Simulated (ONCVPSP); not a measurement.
# Ni: generating and testing an ONCV potential

Task: generate the file, and judge it by its errors in other configurations, its logarithmic derivatives, its ghosts and its cutoff.

Program: ONCVPSP 4.0.1. Reference atom: PBE, scalar-relativistic, spherical and spin-unpolarised. All values are calculated.

### Step 1. Starting point

Typed settings, in words:

```json
{
 "element": "nickel (Ni, Z = 28)",
 "type": "optimised norm-conserving Vanderbilt (ONCV)",
 "frozen core": "[Ne]",
 "valence charge": "18",
 "reference configuration": "3s2 3p6 3d8 4s1.75 4p0.25",
 "partial waves": "3s+4s: rc 1.05 bohr, ncon 3, nbas 8, qcut 13.3 1/bohr, 2 projectors; 3p+4p: rc 1.20 bohr, ncon 4, nbas 8, qcut 14.2 1/bohr, 2 projectors; 3d: rc 1.30 bohr, ncon 4, nbas 8, qcut 14.7 1/bohr, 3 projectors, debl 3.2 Ha",
 "local potential": "polynomial inside 0.65 bohr (lpopt 5, dvloc0 0 Ha)",
 "core correction": "not asked for"
}
```

The nodes and maxima of the atom's own shells, from an earlier all-electron run, set the scale for the radii.

All-electron outer shells of the reference configuration (PBE, scalar-relativistic, ld1.x):

```
shell  level (eV)  outermost node (bohr)  outermost maximum (bohr)
   2s     -982.35                   0.07                      0.21
   2p     -845.20                      –                      0.16
   3s     -111.60                   0.30                      0.64
   3p      -71.93                   0.27                      0.65
   3d       -9.40                      –                      0.63
   4s       -5.99                   0.92                      2.21
   4p       -1.49                   1.00                      3.14
```

### Step 2. Generating the potential

Input file Ni.dat:

```
# ATOM AND REFERENCE CONFIGURATION
# atsym  z   nc   nv     iexc    psfile
  Ni 28.00    3    5        4      upf
#
#   n    l    f
    1    0    2.00
    2    0    2.00
    2    1    6.00
    3    0    2.00
    3    1    6.00
    3    2    8.00
    4    0    1.75
    4    1    0.25
#
# PSEUDOPOTENTIAL AND OPTIMIZATION
# lmax
    2
#
#   l,   rc,      ep,       ncon, nbas, qcut
    0    1.05    0.00    3    8   13.30
    1    1.20    0.00    4    8   14.20
    2    1.30    0.00    4    8   14.70
#
# LOCAL POTENTIAL
# lloc, lpopt,  rc(5),   dvloc0
    4    5    0.65    0.00
#
# VANDERBILT-KLEINMAN-BYLANDER PROJECTORs
# l, nproj, debl
    0    2    1.80
    1    2    3.40
    2    3    3.20
#
# MODEL CORE CHARGE
# icmod, fcfact, rcfact
    0    0.00    0.00
#
# LOG DERIVATIVE ANALYSIS
# epsh1, epsh2, depsh
   -6.00    5.00    0.04
#
# OUTPUT GRID
# rlmax, drl
    6.00    0.01
#
# TEST CONFIGURATIONS
# ncnf
    4
# nvcnf
#   n    l    f
    5
    3    0    2.00
    3    1    6.00
    3    2    8.00
    4    0    2.00
    4    1    0.00
#
    5
    3    0    2.00
    3    1    6.00
    3    2    8.00
    4    0    1.00
    4    1    0.00
#
    5
    3    0    2.00
    3    1    6.00
    3    2    8.00
    4    0    0.00
    4    1    0.00
#
    5
    3    0    2.00
    3    1    6.00
    3    2    8.00
    4    0    0.00
    4    1    2.00
#
```

The run is started by

```
oncvpsp.x < Ni.dat > Ni.out
```

What the program wrote to Ni.out (without the consistency checks and plot data):

```text
ONCVPSP  (Optimized Norm-Conservinng Vanderbilt PSeudopotential)
scalar-relativistic version 4.0.1

#   n    l    f        energy (Ha)
    1    0    2.00    -3.0181292E+02
    2    0    2.00    -3.6100539E+01
    2    1    6.00    -3.1060471E+01
    3    0    2.00    -4.1011710E+00
    3    1    6.00    -2.6433389E+00
    3    2    8.00    -3.4553566E-01
    4    0    1.75    -2.2017916E-01
    4    1    0.25    -5.4610944E-02

Reference configufation results
  iterations    38
  all-electron total energy (Ha)   -1.52049621D+03

Begin loop to  construct optimized pseudo wave functions
and semi-local pseudopoentials for all angular momenta

Calculating optimized projector #   1

 for l=   0

    Fraction of norm inside rc  0.869694
    Optimizing pswf for qcut=  13.31 a_B^-1,  ecut=  88.56 Ha
    Residual kinetic energy error=  1.52D-07 Ha

    Energy error per electron        Cutoff
         Ha          eV             Ha
         0.01000     0.27211       44.84
         0.00100     0.02721       57.19
         0.00010     0.00272       67.29
         0.00001     0.00027       75.62

Calculating optimized projector #   2

 for l=   0

    Fraction of norm inside rc  0.028411
    Optimizing pswf for qcut=  13.31 a_B^-1,  ecut=  88.56 Ha
    Residual kinetic energy error=  2.70D-08 Ha

    Energy error per electron        Cutoff
         Ha          eV             Ha
         0.01000     0.27211       29.63
         0.00100     0.02721       46.71
         0.00010     0.00272       59.57
         0.00001     0.00027       69.84

Calculating optimized projector #   1

 for l=   1

    Fraction of norm inside rc  0.901640
    Optimizing pswf for qcut=  14.20 a_B^-1,  ecut= 100.85 Ha
    Residual kinetic energy error=  8.80D-09 Ha

    Energy error per electron        Cutoff
         Ha          eV             Ha
         0.01000     0.27211       34.66
         0.00100     0.02721       45.33
         0.00010     0.00272       55.88
         0.00001     0.00027       65.21

Calculating optimized projector #   2

 for l=   1

    Fraction of norm inside rc  0.012470
    Optimizing pswf for qcut=  14.20 a_B^-1,  ecut= 100.85 Ha
    Residual kinetic energy error=  1.11D-10 Ha

    Energy error per electron        Cutoff
         Ha          eV             Ha
         0.01000     0.27211       18.12
         0.00100     0.02721       29.34
         0.00010     0.00272       39.84
         0.00001     0.00027       49.26

   Wellstate for l =  2  n =  5
     eigenvalue =   2.8545
     asymptotic potential =   3.3545
     half-point radius =  2.9086

   Wellstate for l =  2  n =  6
     eigenvalue =   6.0545
     asymptotic potential =   6.5545
     half-point radius =  2.7037

Calculating optimized projector #   1

 for l=   2

    Fraction of norm inside rc  0.767107
    Optimizing pswf for qcut=  14.71 a_B^-1,  ecut= 108.25 Ha
    Residual kinetic energy error=  1.72D-07 Ha

    Energy error per electron        Cutoff
         Ha          eV             Ha
         0.01000     0.27211       59.10
         0.00100     0.02721       71.25
         0.00010     0.00272       81.29
         0.00001     0.00027       89.48

Calculating optimized projector #   2

 for l=   2

    Fraction of norm inside rc  0.091253
    Optimizing pswf for qcut=  14.71 a_B^-1,  ecut= 108.25 Ha
    Residual kinetic energy error=  3.83D-08 Ha

    Energy error per electron        Cutoff
         Ha          eV             Ha
         0.01000     0.27211       57.75
         0.00100     0.02721       72.09
         0.00010     0.00272       83.48
         0.00001     0.00027       92.64

Calculating optimized projector #   3

 for l=   2

    Fraction of norm inside rc  0.106304
    Optimizing pswf for qcut=  14.71 a_B^-1,  ecut= 108.25 Ha
    Residual kinetic energy error=  4.31D-07 Ha

    Energy error per electron        Cutoff
         Ha          eV             Ha
         0.01000     0.27211       64.46
         0.00100     0.02721       79.00
         0.00010     0.00272       90.11
         0.00001     0.00027       98.61

Construct Vanderbilt / Kleinmman-Bylander projectors

B matrix Hermiticity error, ll=   0
   1   2    4.3599E-04

  Orthonormal projector coefficients  2.8643E+01  3.4202E+00

B matrix Hermiticity error, ll=   1
   1   2    1.5667E-04

  Orthonormal projector coefficients  1.2112E+01  1.6217E+00

B matrix Hermiticity error, ll=   2
   1   2   -3.2989E-04
   1   3    4.3897E-04
   2   3    1.9871E-04

  Orthonormal projector coefficients -1.1825E+01 -4.7708E+00 -1.5575E+00

Pseudoatom total energy -168.193602

Diagnostic tests using Vanderbilt-Kleinman-Bylander pseudopotentials
  1 or more projectors used as specified by nproj input data

   l    rcore       rmatch      e in        delta e   norm test  slope test

   0   1.0512465   1.0831647  -4.1011710  -0.0000033   1.0002122   1.0002196
   0   1.0512465   1.0831647  -0.2201792   0.0000099   1.0000901   1.0000756

   1   1.2063078   1.2429339  -2.6433389   0.0000016   1.0001825   1.0001952
   1   1.2063078   1.2429339  -0.0546109   0.0000036   1.0000887   1.0000732

   2   1.3038628   1.3434509  -0.3455357  -0.0000340   1.0001110   1.0000841
   2   1.3038628   1.3434509   2.8544643   0.0000499   1.0002862   1.0002862
   2   1.3038628   1.3434509   6.0544643  -0.0001199   1.0005468   1.0005468

 Testing for bound ghosts
   n   l    E NL Schr. Eq   E Basis Diag.   E Cutoff

   1   0       -4.101174       -4.101146    238.19
   2   0       -0.220169        0.129892    238.19

   2   1       -2.643337       -2.643308    208.72
   3   1       -0.054607        0.299630    208.72

   3   2       -0.345570       -0.341700    260.78

 Testing for highly-localized positive-energy ghosts
       l    <radius>/rc     E Basis Diag.   E Cutoff

       0        0.828250       21.022380    238.19  WARNING - GHOST(+)

Test configuration 0

   n   l     f        eae           eps        diff
   1   0  2.0000 -301.81291639
   2   0  2.0000  -36.10053925
   2   1  6.0000  -31.06047135
   3   0  2.0000   -4.10117101   -4.10117429   -3.27D-06
   3   1  6.0000   -2.64333894   -2.64333734    1.60D-06
   3   2  8.0000   -0.34553566   -0.34556965   -3.40D-05
   4   0  1.7500   -0.22017916   -0.22016927    9.89D-06
   4   1  0.2500   -0.05461094   -0.05460733    3.61D-06

    Total energies and differences
      AE_ref= -1.52049621D+03  AE_tst= -1.52049621D+03  dif=  0.00D+00
      PS_ref= -1.68193602D+02  PS_tst= -1.68193602D+02  dif=  2.98D-12
      PSP excitation error= -2.98D-12

Test configuration 1

   n   l     f        eae           eps        diff
   1   0  2.0000 -301.79302479
   2   0  2.0000  -36.08165790
   2   1  6.0000  -31.04152425
   3   0  2.0000   -4.08135507   -4.08138257   -2.75D-05
   3   1  6.0000   -2.62346029   -2.62349159   -3.13D-05
   3   2  8.0000   -0.32611809   -0.32612106   -2.97D-06
   4   0  2.0000   -0.20737762   -0.20737449    3.13D-06

    Total energies and differences
      AE_ref= -1.52049621D+03  AE_tst= -1.52053716D+03  dif= -4.10D-02
      PS_ref= -1.68193602D+02  PS_tst= -1.68234564D+02  dif= -4.10D-02
      PSP excitation error=  3.47D-06

Test configuration 2

   n   l     f        eae           eps        diff
   1   0  2.0000 -302.12970706
   2   0  2.0000  -36.41105929
   2   1  6.0000  -31.37153017
   3   0  2.0000   -4.41610021   -4.41597786    1.22D-04
   3   1  6.0000   -2.95872329   -2.95854187    1.81D-04
   3   2  8.0000   -0.65871516   -0.65891158   -1.96D-04
   4   0  1.0000   -0.48450941   -0.48443761    7.18D-05

    Total energies and differences
      AE_ref= -1.52049621D+03  AE_tst= -1.52019455D+03  dif=  3.02D-01
      PS_ref= -1.68193602D+02  PS_tst= -1.67891949D+02  dif=  3.02D-01
      PSP excitation error= -2.02D-07

Test configuration 3

psatom: WARNING lschvkbb convergence error n,l,iter=   3   1   4
ea(ii),et,emin,emax -5.917766E-02 -6.509543E-02 -6.509543E-02 -6.509543E-02
run_config: WARNING for fully non-local PS atom, stg. 1
 WARNING no output for configuration 4

Test configuration 4

   n   l     f        eae           eps        diff
   1   0  2.0000 -301.92839174
   2   0  2.0000  -36.20926496
   2   1  6.0000  -31.16957158
   3   0  2.0000   -4.21639397   -4.21626329    1.31D-04
   3   1  6.0000   -2.75883772   -2.75864148    1.96D-04
   3   2  8.0000   -0.45732459   -0.45760331   -2.79D-04
   4   1  2.0000   -0.10355296   -0.10353947    1.35D-05

    Total energies and differences
      AE_ref= -1.52049621D+03  AE_tst= -1.52018794D+03  dif=  3.08D-01
      PS_ref= -1.68193602D+02  PS_tst= -1.67885351D+02  dif=  3.08D-01
      PSP excitation error=  1.39D-05
```

It took 5.5 s on 1 thread, shared host.

Partial waves on a coarse radial grid (AE all-electron, PS pseudo):

```tsv
r (bohr)	3d AE	3d PS
0.065	0.0347	0.0057
0.130	0.1643	0.0427
0.195	0.3462	0.1315
0.260	0.5309	0.2752
0.325	0.6900	0.4589
0.390	0.8130	0.6553
0.455	0.8995	0.8343
0.520	0.9528	0.9715
0.585	0.9782	1.0541
0.650	0.9819	1.0827
0.715	0.9697	1.0678
0.780	0.9462	1.0247
0.845	0.9151	0.9685
0.910	0.8793	0.9100
0.975	0.8407	0.8555
1.040	0.8008	0.8065
1.105	0.7608	0.7623
1.170	0.7212	0.7214
1.235	0.6826	0.6826
1.300	0.6454	0.6453
1.365	0.6097	0.6096
1.430	0.5756	0.5755
1.495	0.5432	0.5431
1.560	0.5125	0.5124
1.625	0.4834	0.4833
1.690	0.4560	0.4559
```

### Step 3. The configuration tests of the same run

1 test gave no usable energy difference (3s2 3p6 3d8 4s0 4p0).

Excitation and ionisation energies from 3s2 3p6 3d8 4s1.75 4p0.25, with the error of the potential.

| valence configuration | charge | ΔE all-electron (eV) | error AE − PS (meV) |
| --- | --- | --- | --- |
| 3s2 3p6 3d8 4s2 4p0 | 0 | -1.115 | +0.1 |
| 3s2 3p6 3d8 4s1 4p0 | +1 | 8.208 | 0.0 |
| 3s2 3p6 3d8 4s0 4p2 | 0 | 8.388 | +0.4 |

### Step 4. Scattering by logarithmic derivatives

Taken from the files of the generation run. The phase is arctan(r·R′/R) of the radial function R, unwrapped, with energies in Ha. A pole is an energy at which the radial function vanishes at the test radius. The pseudo phase is shifted by a multiple of π to meet the all-electron one at the reference energy. Levels narrower than the energy grid can be missing from the poles. The last column is the largest difference on the grid between −0.5 and +0.5 Ha.

| channel | radius (bohr) | reference (Ha) | poles AE | poles PS | window around the reference with phases within 0.05 rad (Ha) | largest difference near zero (rad) |
| --- | --- | --- | --- | --- | --- | --- |
| s | 1.06 | -0.22 | -2.31 | -2.31 | the whole range | 0.000 |
| p | 1.22 | -0.05 | -1.69 | -1.69 | the whole range | 0.000 |
| d | 1.32 | -0.35 | 0.50 | 0.50 | the whole range | 0.000 |

Phases (rad) along the scan:

```tsv
E (Ha)	d AE	d PS	p AE	p PS
-5.96	1.289	1.289	1.130	1.130
-5.40	1.269	1.269	1.055	1.055
-4.84	1.246	1.246	0.928	0.928
-4.28	1.215	1.215	0.672	0.672
-3.72	1.175	1.175	0.053	0.053
-3.16	1.119	1.119	-0.841	-0.841
-2.60	1.033	1.033	-1.292	-1.292
-2.04	0.881	0.881	-1.493	-1.493
-1.48	0.542	0.541	-1.609	-1.609
-0.92	-0.299	-0.299	-1.692	-1.692
-0.36	-1.123	-1.123	-1.763	-1.763
0.20	-1.465	-1.465	-1.832	-1.832
0.76	-1.642	-1.642	-1.909	-1.909
1.32	-1.774	-1.774	-2.003	-2.003
1.88	-1.907	-1.907	-2.132	-2.132
2.44	-2.082	-2.082	-2.325	-2.325
3.00	-2.367	-2.367	-2.631	-2.632
3.56	-2.877	-2.877	-3.084	-3.085
4.12	-3.540	-3.540	-3.570	-3.572
4.68	-3.993	-3.993	-3.925	-3.927
```

### Step 5. Plane-wave cutoff and ghosts

Read off the output, the cutoffs (Ha) at which the residual kinetic energy of the hardest occupied pseudo-wave falls to 1 and 0.1 mHa per electron: 71 Ha and 81 Ha.

The program's own ghost test: no bound ghost flagged; GHOST(+) flagged for s at 572.0 eV.

Cutoff (Ha) at which the first wave of each channel reaches a given error (Ha per electron):

```tsv
error	s	p	d
1.0e-02	44.8	34.7	59.1
3.2e-03	51.5	40.1	65.5
1.0e-03	57.2	45.3	71.3
3.2e-04	62.8	50.5	76.4
1.0e-04	67.3	55.9	81.3
3.2e-05	71.9	60.4	85.4
1.0e-05	75.6	65.2	89.5
```

### Step 6. Results

| quantity | value |
| --- | --- |
| cutoffs for 1 and 0.1 mHa per electron, occupied waves | 71 Ha and 81 Ha |
| bound ghosts | none found |
| GHOST(+) flags | s at 572 eV |
| largest test error (AE − PS) | +0.4 meV, for 3s2 3p6 3d8 4s0 4p2 (1 test unsolved) |
| largest phase difference near zero energy, channels read | 0.000 rad |

What this shows: The worst unpolarised test, 3s2 3p6 3d8 4s0 4p2, is off by 0.4 meV on 8.4 eV; by total energies transferability rates as very good where solved. Of the tests 1 gave no usable energy difference, which is a warning in itself. The potential is very hard: the looser tolerance needs 71 Ha. At the looser tolerance the 3d wave is the slowest; 3s needs 57 Ha. The program's ghost test flags no bound state. Near zero energy the phases of the channels with partial waves agree within 0.001 rad. The program also flags highly localised states, GHOST(+) (s). These are tests on the free atom; a crystal test is still owed.
